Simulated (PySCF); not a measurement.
# HO···Zn···CH2F: magnetic exchange

What do calculations give for the magnetic exchange of HO···Zn···CH2F?

Computed with PySCF 2.14.0 and routines of our own; the level stands in each step. Atoms count from 0.

## 1. The system as given

7 atoms, charge 0, high-spin multiplicity 3; geometry from: GFN2-xTB fragments, placed rigidly.

The system (radical pair across a spacer): HO···Zn···CH2F. The radical centres are 7.72 Å apart, tilted by 45 degrees; the spin sites are atoms 0, 1 (1 unpaired) and atoms 2, 3, 4, 5 (1 unpaired).

## 2. Magnetic exchange: CASSCF and SC-NEVPT2/def2-SVP (2,2)

Job settings and geometry (Å):

```
{"job": {"kind": "cas", "basis": "def2-SVP", "active": "magnetic", "zfs": true}, "charge": 0, "high_spin_multiplicity": 3, "spin_sites": [[[0, 1], 1], [[2, 3, 4, 5], 1]]}
O      0.140100     0.004100    -5.021700
H     -0.823300     0.004100    -5.021700
C      0.140100     0.004100     2.698300
F     -0.293500    -0.742500     3.712600
H      1.174500    -0.115600     2.448500
H     -0.477900     0.841600     2.445700
Zn     0.140100     0.004100    -1.261700
```

Level: CASSCF and SC-NEVPT2/def2-SVP spin states, gas phase.

On the command line:

```bash
$ OMP_NUM_THREADS=1 python exch_run.py task.json out
```

This one command runs all jobs of the session in turn.

Standard output:

```text
start orbitals: natural orbitals of the high-spin HF determinant (converged)
active space: 2 electrons in 2 orbitals, 27 closed; orbitals optimised for multiplicities 3 1
macro   0  E = -1991.1727177473  dE =  0.000e+00  |g| = 1.656e-02
macro   1  E = -1991.1727719734  dE = -5.423e-05  |g| = 7.672e-03
macro   2  E = -1991.1727894107  dE = -1.744e-05  |g| = 3.546e-03
macro   3  E = -1991.1727911710  dE = -1.760e-06  |g| = 1.613e-03
macro   4  E = -1991.1727918410  dE = -6.700e-07  |g| = 6.741e-04
macro   5  E = -1991.1727919222  dE = -8.118e-08  |g| = 3.509e-04
macro   6  E = -1991.1727919419  dE = -1.972e-08  |g| = 1.256e-04
CASSCF converged, mean energy = -1991.1727919419
2S+1 = 3  root 0  E(CAS) = -1991.17279262  E(NEVPT2) = -1991.98422046  occupations 1.000 1.000
2S+1 = 1  root 0  E(CAS) = -1991.17279126  E(NEVPT2) = -1991.98421832  occupations 1.000 1.000
2S+1 = 1  root 1  E(CAS) = -1990.69780937  E(NEVPT2) = -1991.78024481  occupations 2.000 0.000
2S+1 = 1  root 2  E(CAS) = -1990.42599639  E(NEVPT2) = -1991.47922295  occupations 2.000 0.000
D(spin-spin) = -0.0061 cm-1, E/D = 0.006
D(spin-orbit) = 0.0000 cm-1, D(total) = -0.0061 cm-1, E/D = 0.007
```

Run time: 5.6 s. Hardware: 1 thread of Intel Xeon Platinum 8259CL at 2.50GHz, shared host; peak memory 0.25 GiB.

The zero-field D of this run is left out: a site is a ²Π radical whose second π component lies outside the active space, so the spin-orbit part is missed.

Key values:

```csv
quantity,value
J (CASSCF),0 cm⁻¹
J (NEVPT2),0 cm⁻¹
low less high spin (NEVPT2),0.0 kcal/mol
diradical index y0,1.00
```

Mulliken spin populations of the high-spin state:

| atom | value (e) |
| --- | --- |
| O0 | 0.99 |
| H1 | 0.01 |
| C2 | 0.94 |
| F3 | 0.05 |
| H4 | 0.01 |
| H5 | 0.01 |
| Zn6 | 0.00 |

## 3. Magnetic exchange: HF/def2-SVP

Job settings and geometry (Å):

```
{"job": {"kind": "bs", "xc": "HF", "basis": "def2-SVP", "rks": true}, "charge": 0, "high_spin_multiplicity": 3, "spin_sites": [[[0, 1], 1], [[2, 3, 4, 5], 1]]}
O      0.140100     0.004100    -5.021700
H     -0.823300     0.004100    -5.021700
C      0.140100     0.004100     2.698300
F     -0.293500    -0.742500     3.712600
H      1.174500    -0.115600     2.448500
H     -0.477900     0.841600     2.445700
Zn     0.140100     0.004100    -1.261700
```

Level: HF/def2-SVP high-spin, broken-symmetry and restricted single points, gas phase.

Standard output:

```text
high-spin state, multiplicity 3
final grid: 63176 points
cycle   1  E = -1990.8127236613  dE = -4.709e-01  |g| = 6.526e-01  |ddm| = 1.806e+00
cycle   2  E = -1990.5089864573  dE =  3.037e-01  |g| = 1.090e+00  |ddm| = 1.620e+00
cycle   3  E = -1991.1337912439  dE = -6.248e-01  |g| = 2.924e-01  |ddm| = 9.277e-01
cycle   4  E = -1991.1725650426  dE = -3.877e-02  |g| = 1.172e-01  |ddm| = 2.327e-01
cycle   5  E = -1991.1803756099  dE = -7.811e-03  |g| = 2.935e-02  |ddm| = 1.927e-01
cycle   6  E = -1991.1808244579  dE = -4.488e-04  |g| = 9.542e-03  |ddm| = 4.411e-02
cycle   7  E = -1991.1809585093  dE = -1.341e-04  |g| = 4.197e-03  |ddm| = 3.718e-02
cycle   8  E = -1991.1809845015  dE = -2.599e-05  |g| = 2.164e-03  |ddm| = 1.422e-02
cycle   9  E = -1991.1809920341  dE = -7.533e-06  |g| = 9.383e-04  |ddm| = 6.509e-03
cycle  10  E = -1991.1809941354  dE = -2.101e-06  |g| = 4.267e-04  |ddm| = 2.860e-03
cycle  11  E = -1991.1809949749  dE = -8.395e-07  |g| = 2.526e-04  |ddm| = 2.139e-03
cycle  12  E = -1991.1809953956  dE = -4.207e-07  |g| = 1.633e-04  |ddm| = 1.633e-03
cycle  13  E = -1991.1809956341  dE = -2.385e-07  |g| = 9.387e-05  |ddm| = 1.431e-03
cycle  14  E = -1991.1809957208  dE = -8.669e-08  |g| = 3.767e-05  |ddm| = 1.090e-03
cycle  15  E = -1991.1809957308  dE = -1.003e-08  |g| = 9.661e-06  |ddm| = 4.491e-04
cycle  16  E = -1991.1809957311  dE = -2.715e-10  |g| = 4.987e-06  |ddm| = 5.105e-05
converged SCF energy = -1991.1809957311

broken-symmetry state, M_S = 0, start: spins of the second site flipped
final grid: 63176 points
cycle   1  E = -1991.1797154674  dE = -6.998e-03  |g| = 3.538e-02  |ddm| = 8.302e-02
cycle   2  E = -1991.1806094454  dE = -8.940e-04  |g| = 1.575e-02  |ddm| = 3.419e-02
cycle   3  E = -1991.1809175238  dE = -3.081e-04  |g| = 6.158e-03  |ddm| = 2.647e-02
cycle   4  E = -1991.1809843191  dE = -6.680e-05  |g| = 1.944e-03  |ddm| = 1.519e-02
cycle   5  E = -1991.1809897722  dE = -5.453e-06  |g| = 7.842e-04  |ddm| = 3.876e-03
cycle   6  E = -1991.1809909574  dE = -1.185e-06  |g| = 2.621e-04  |ddm| = 2.276e-03
cycle   7  E = -1991.1809910697  dE = -1.122e-07  |g| = 1.453e-04  |ddm| = 5.494e-04
cycle   8  E = -1991.1809911290  dE = -5.932e-08  |g| = 7.228e-05  |ddm| = 4.671e-04
cycle   9  E = -1991.1809911521  dE = -2.308e-08  |g| = 4.812e-05  |ddm| = 2.895e-04
cycle  10  E = -1991.1809911661  dE = -1.405e-08  |g| = 3.331e-05  |ddm| = 2.538e-04
cycle  11  E = -1991.1809911768  dE = -1.069e-08  |g| = 1.718e-05  |ddm| = 3.288e-04
cycle  12  E = -1991.1809911789  dE = -2.111e-09  |g| = 1.014e-05  |ddm| = 1.384e-04
converged SCF energy = -1991.1809911789

<S^2> high spin = 2.0158, broken symmetry = 1.0157
E(HS) - E(BS) = -1.00 cm-1
J_noodleman = 1.00 cm-1
J_unprojected = 0.50 cm-1
J_yamaguchi = 1.00 cm-1

restricted closed-shell singlet
final grid: 63176 points
cycle   1  E = -1985.3444766609  dE =  5.351e+00  |g| = 2.583e+00  |ddm| = 1.172e+01
cycle   2  E = -1928.0290213088  dE =  5.732e+01  |g| = 5.406e+00  |ddm| = 1.699e+01
cycle   3  E = -1989.9140277039  dE = -6.189e+01  |g| = 2.219e+00  |ddm| = 1.212e+01
cycle   4  E = -1990.7608612096  dE = -8.468e-01  |g| = 7.359e-01  |ddm| = 1.057e+00
cycle   5  E = -1990.8420598374  dE = -8.120e-02  |g| = 4.607e-01  |ddm| = 2.773e-01
cycle   6  E = -1990.4046384498  dE =  4.374e-01  |g| = 1.214e+00  |ddm| = 1.953e+00
cycle   7  E = -1990.5682453957  dE = -1.636e-01  |g| = 1.051e+00  |ddm| = 2.747e-01
cycle   8  E = -1990.7173288043  dE = -1.491e-01  |g| = 8.575e-01  |ddm| = 3.152e-01
cycle   9  E = -1990.8602109327  dE = -1.429e-01  |g| = 5.456e-01  |ddm| = 4.330e-01
cycle  10  E = -1990.8620620208  dE = -1.851e-03  |g| = 5.282e-01  |ddm| = 1.360e-01
cycle  11  E = -1990.8630567392  dE = -9.947e-04  |g| = 5.231e-01  |ddm| = 3.881e-02
cycle  12  E = -1990.8805728486  dE = -1.752e-02  |g| = 4.631e-01  |ddm| = 1.166e-01
cycle  13  E = -1990.8920970124  dE = -1.152e-02  |g| = 4.177e-01  |ddm| = 5.310e-02
cycle  14  E = -1990.9398088911  dE = -4.771e-02  |g| = 9.727e-02  |ddm| = 5.532e-01
cycle  15  E = -1990.9426769094  dE = -2.868e-03  |g| = 1.123e-02  |ddm| = 1.236e-01
cycle  16  E = -1990.9426729892  dE =  3.920e-06  |g| = 1.385e-02  |ddm| = 1.350e-02
cycle  17  E = -1990.9427385126  dE = -6.552e-05  |g| = 1.647e-03  |ddm| = 1.789e-02
cycle  18  E = -1990.9427454883  dE = -6.976e-06  |g| = 1.278e-03  |ddm| = 6.758e-03
cycle  19  E = -1990.9427507431  dE = -5.255e-06  |g| = 1.133e-03  |ddm| = 6.017e-03
cycle  20  E = -1990.9427596775  dE = -8.934e-06  |g| = 1.003e-03  |ddm| = 1.276e-02
cycle  21  E = -1990.9427648577  dE = -5.180e-06  |g| = 6.557e-04  |ddm| = 9.451e-03
cycle  22  E = -1990.9427708868  dE = -6.029e-06  |g| = 4.582e-04  |ddm| = 1.940e-02
cycle  23  E = -1990.9427716593  dE = -7.725e-07  |g| = 1.817e-04  |ddm| = 6.775e-03
cycle  24  E = -1990.9427717543  dE = -9.495e-08  |g| = 2.500e-05  |ddm| = 2.596e-03
cycle  25  E = -1990.9427717568  dE = -2.467e-09  |g| = 4.587e-05  |ddm| = 5.072e-04
converged SCF energy = -1990.9427717568
```

Wall time 3.4 s (1 thread of Intel Xeon Platinum 8259CL at 2.50GHz, shared host); peak memory 0.25 GiB.

In short:

```csv
quantity,value
J (Yamaguchi),1 cm⁻¹
"low less high spin, projected",0.0 kcal/mol
closed shell less high spin (no spin gap: the broken-symmetry state lies far lower),149.5 kcal/mol
```

## 4. Magnetic exchange: M06-2X/def2-SVP

Job settings and geometry (Å):

```
{"job": {"kind": "bs", "xc": "M06-2X", "grid": 2, "basis": "def2-SVP", "rks": true}, "charge": 0, "high_spin_multiplicity": 3, "spin_sites": [[[0, 1], 1], [[2, 3, 4, 5], 1]]}
O      0.140100     0.004100    -5.021700
H     -0.823300     0.004100    -5.021700
C      0.140100     0.004100     2.698300
F     -0.293500    -0.742500     3.712600
H      1.174500    -0.115600     2.448500
H     -0.477900     0.841600     2.445700
Zn     0.140100     0.004100    -1.261700
```

Level: M06-2X/def2-SVP high-spin, broken-symmetry and restricted single points, gas phase.

Standard output:

```text
high-spin state, multiplicity 3
final grid: 63176 points
cycle   1  E = -1993.6588470522  dE = -7.659e-03  |g| = 8.036e-02  |ddm| = 1.752e-01
cycle   2  E = -1993.6589499762  dE = -1.029e-04  |g| = 8.411e-02  |ddm| = 8.224e-02
cycle   3  E = -1993.6607609761  dE = -1.811e-03  |g| = 6.182e-03  |ddm| = 4.234e-02
cycle   4  E = -1993.6607949671  dE = -3.399e-05  |g| = 2.887e-03  |ddm| = 8.332e-03
cycle   5  E = -1993.6608038436  dE = -8.876e-06  |g| = 7.386e-04  |ddm| = 4.504e-03
cycle   6  E = -1993.6608047098  dE = -8.662e-07  |g| = 3.161e-04  |ddm| = 1.793e-03
cycle   7  E = -1993.6608047643  dE = -5.449e-08  |g| = 8.057e-05  |ddm| = 3.335e-04
cycle   8  E = -1993.6608047693  dE = -5.067e-09  |g| = 4.366e-05  |ddm| = 1.180e-04
converged SCF energy = -1993.6608047693

broken-symmetry state, M_S = 0, start: spins of the second site flipped
final grid: 63176 points
cycle   1  E = -1993.6605064459  dE = -2.551e-03  |g| = 1.586e-02  |ddm| = 6.448e-02
cycle   2  E = -1993.6607487353  dE = -2.423e-04  |g| = 6.050e-03  |ddm| = 2.033e-02
cycle   3  E = -1993.6607928874  dE = -4.415e-05  |g| = 3.048e-03  |ddm| = 1.152e-02
cycle   4  E = -1993.6607972207  dE = -4.333e-06  |g| = 9.802e-04  |ddm| = 2.764e-03
cycle   5  E = -1993.6607979336  dE = -7.129e-07  |g| = 3.488e-04  |ddm| = 1.544e-03
cycle   6  E = -1993.6607980006  dE = -6.703e-08  |g| = 7.545e-05  |ddm| = 3.384e-04
cycle   7  E = -1993.6607980072  dE = -6.618e-09  |g| = 3.320e-05  |ddm| = 1.332e-04
converged SCF energy = -1993.6607980072

<S^2> high spin = 2.0065, broken symmetry = 1.0064
E(HS) - E(BS) = -1.48 cm-1
J_noodleman = 1.48 cm-1
J_unprojected = 0.74 cm-1
J_yamaguchi = 1.48 cm-1

restricted closed-shell singlet
final grid: 63176 points
cycle   1  E = -1979.4310426858  dE =  1.379e+01  |g| = 3.491e+00  |ddm| = 1.396e+01
cycle   2  E = -1867.9200458364  dE =  1.115e+02  |g| = 8.395e+00  |ddm| = 2.872e+01
cycle   3  E = -1976.5102980247  dE = -1.086e+02  |g| = 4.657e+00  |ddm| = 2.320e+01
cycle   4  E = -1992.9695900136  dE = -1.646e+01  |g| = 1.437e+00  |ddm| = 7.270e+00
cycle   5  E = -1993.2109107150  dE = -2.413e-01  |g| = 8.478e-01  |ddm| = 7.830e-01
cycle   6  E = -1993.3079949098  dE = -9.708e-02  |g| = 7.213e-01  |ddm| = 5.993e-01
cycle   7  E = -1992.6399775159  dE =  6.680e-01  |g| = 1.315e+00  |ddm| = 2.153e+00
cycle   8  E = -1992.7709040651  dE = -1.309e-01  |g| = 1.123e+00  |ddm| = 2.700e-01
cycle   9  E = -1993.3543385953  dE = -5.834e-01  |g| = 5.828e-01  |ddm| = 2.115e+00
cycle  10  E = -1992.8440800201  dE =  5.103e-01  |g| = 1.002e+00  |ddm| = 2.118e+00
cycle  11  E = -1993.3709761473  dE = -5.269e-01  |g| = 5.518e-01  |ddm| = 2.127e+00
cycle  12  E = -1993.3921271301  dE = -2.115e-02  |g| = 5.088e-01  |ddm| = 1.468e-01
cycle  13  E = -1993.3449253430  dE =  4.720e-02  |g| = 6.196e-01  |ddm| = 2.396e-01
cycle  14  E = -1993.3518782421  dE = -6.953e-03  |g| = 5.911e-01  |ddm| = 5.219e-02
cycle  15  E = -1992.8433116108  dE =  5.086e-01  |g| = 1.014e+00  |ddm| = 2.134e+00
cycle  16  E = -1992.7945458471  dE =  4.877e-02  |g| = 1.102e+00  |ddm| = 1.271e-01
cycle  17  E = -1992.8170786100  dE = -2.253e-02  |g| = 1.060e+00  |ddm| = 1.281e-01
cycle  18  E = -1992.8204138529  dE = -3.335e-03  |g| = 1.053e+00  |ddm| = 6.933e-02
cycle  19  E = -1993.4043342856  dE = -5.839e-01  |g| = 4.718e-01  |ddm| = 2.151e+00
cycle  20  E = -1993.4024940048  dE =  1.840e-03  |g| = 4.809e-01  |ddm| = 1.580e-01
cycle  21  E = -1993.3698107383  dE =  3.268e-02  |g| = 5.747e-01  |ddm| = 1.619e-01
cycle  22  E = -1993.3440496489  dE =  2.576e-02  |g| = 6.305e-01  |ddm| = 1.310e-01
cycle  23  E = -1993.3501798545  dE = -6.130e-03  |g| = 6.152e-01  |ddm| = 3.331e-02
cycle  24  E = -1992.9496532698  dE =  4.005e-01  |g| = 1.045e+00  |ddm| = 2.044e+00
cycle  25  E = -1993.5416322810  dE = -5.920e-01  |g| = 8.984e-02  |ddm| = 1.485e+00
cycle  26  E = -1993.5439278025  dE = -2.296e-03  |g| = 4.604e-02  |ddm| = 1.702e-01
cycle  27  E = -1993.5403930408  dE =  3.535e-03  |g| = 1.139e-01  |ddm| = 1.709e-01
cycle  28  E = -1993.5388142657  dE =  1.579e-03  |g| = 1.325e-01  |ddm| = 2.037e-02
cycle  29  E = -1993.5435880311  dE = -4.774e-03  |g| = 6.790e-02  |ddm| = 7.757e-02
cycle  30  E = -1993.5450784644  dE = -1.490e-03  |g| = 1.107e-02  |ddm| = 7.506e-02
cycle  31  E = -1993.5451765833  dE = -9.812e-05  |g| = 1.705e-02  |ddm| = 3.053e-02
cycle  32  E = -1993.5453746592  dE = -1.981e-04  |g| = 9.264e-03  |ddm| = 2.125e-02
cycle  33  E = -1993.5458721515  dE = -4.975e-04  |g| = 3.591e-02  |ddm| = 1.322e-01
cycle  34  E = -1993.5464857000  dE = -6.135e-04  |g| = 8.542e-03  |ddm| = 4.680e-02
cycle  35  E = -1993.5467831359  dE = -2.974e-04  |g| = 5.591e-02  |ddm| = 2.273e-01
SCF not converged, last energy = -1993.5467831359
restart with level shift 0.3
final grid: 63176 points
cycle   1  E = -1986.9985145411  dE =  6.224e+00  |g| = 3.079e+00  |ddm| = 5.409e+00
cycle   2  E = -1929.1688382260  dE =  5.783e+01  |g| = 5.724e+00  |ddm| = 1.391e+01
cycle   3  E = -1992.2729957693  dE = -6.310e+01  |g| = 2.307e+00  |ddm| = 1.264e+01
cycle   4  E = -1993.2773774378  dE = -1.004e+00  |g| = 7.071e-01  |ddm| = 1.229e+00
cycle   5  E = -1993.3398821112  dE = -6.250e-02  |g| = 5.320e-01  |ddm| = 2.632e-01
cycle   6  E = -1993.4023449315  dE = -6.246e-02  |g| = 2.789e-01  |ddm| = 3.346e-01
cycle   7  E = -1993.5123488071  dE = -1.100e-01  |g| = 1.868e-01  |ddm| = 7.863e-01
cycle   8  E = -1993.4693361502  dE =  4.301e-02  |g| = 5.985e-01  |ddm| = 6.885e-01
cycle   9  E = -1993.2618431089  dE =  2.075e-01  |g| = 9.987e-01  |ddm| = 5.135e-01
cycle  10  E = -1993.0612720523  dE =  2.006e-01  |g| = 1.176e+00  |ddm| = 3.547e-01
...
cycle  60  E = -1993.5509472262  dE = -7.501e-07  |g| = 2.066e-03  |ddm| = 5.379e-04
cycle  61  E = -1993.5509477885  dE = -5.623e-07  |g| = 1.658e-03  |ddm| = 4.634e-04
cycle  62  E = -1993.5509481555  dE = -3.670e-07  |g| = 1.332e-03  |ddm| = 3.848e-04
cycle  63  E = -1993.5509483937  dE = -2.382e-07  |g| = 1.096e-03  |ddm| = 3.476e-04
cycle  64  E = -1993.5509485551  dE = -1.615e-07  |g| = 9.016e-04  |ddm| = 2.910e-04
cycle  65  E = -1993.5509486614  dE = -1.062e-07  |g| = 7.776e-04  |ddm| = 3.755e-04
cycle  66  E = -1993.5509487416  dE = -8.020e-08  |g| = 6.643e-04  |ddm| = 2.969e-04
cycle  67  E = -1993.5509488081  dE = -6.651e-08  |g| = 5.892e-04  |ddm| = 4.727e-04
cycle  68  E = -1993.5509488720  dE = -6.391e-08  |g| = 5.249e-04  |ddm| = 6.041e-04
cycle  69  E = -1993.5509489463  dE = -7.431e-08  |g| = 4.541e-04  |ddm| = 9.072e-04
cycle  70  E = -1993.5509489935  dE = -4.718e-08  |g| = 3.859e-04  |ddm| = 5.225e-04
SCF not converged, last energy = -1993.5509489935
```

It took 57 s on 1 thread of Intel Xeon Platinum 8259CL at 2.50GHz, shared host; peak memory 0.38 GiB.

The closed-shell SCF did not converge, so its energy is left aside; the high-spin and broken-symmetry states did.

In short:

```
                     quantity         value
                J (Yamaguchi)        1 cm⁻¹
low less high spin, projected  0.0 kcal/mol
```

[end of part 1 of 3]
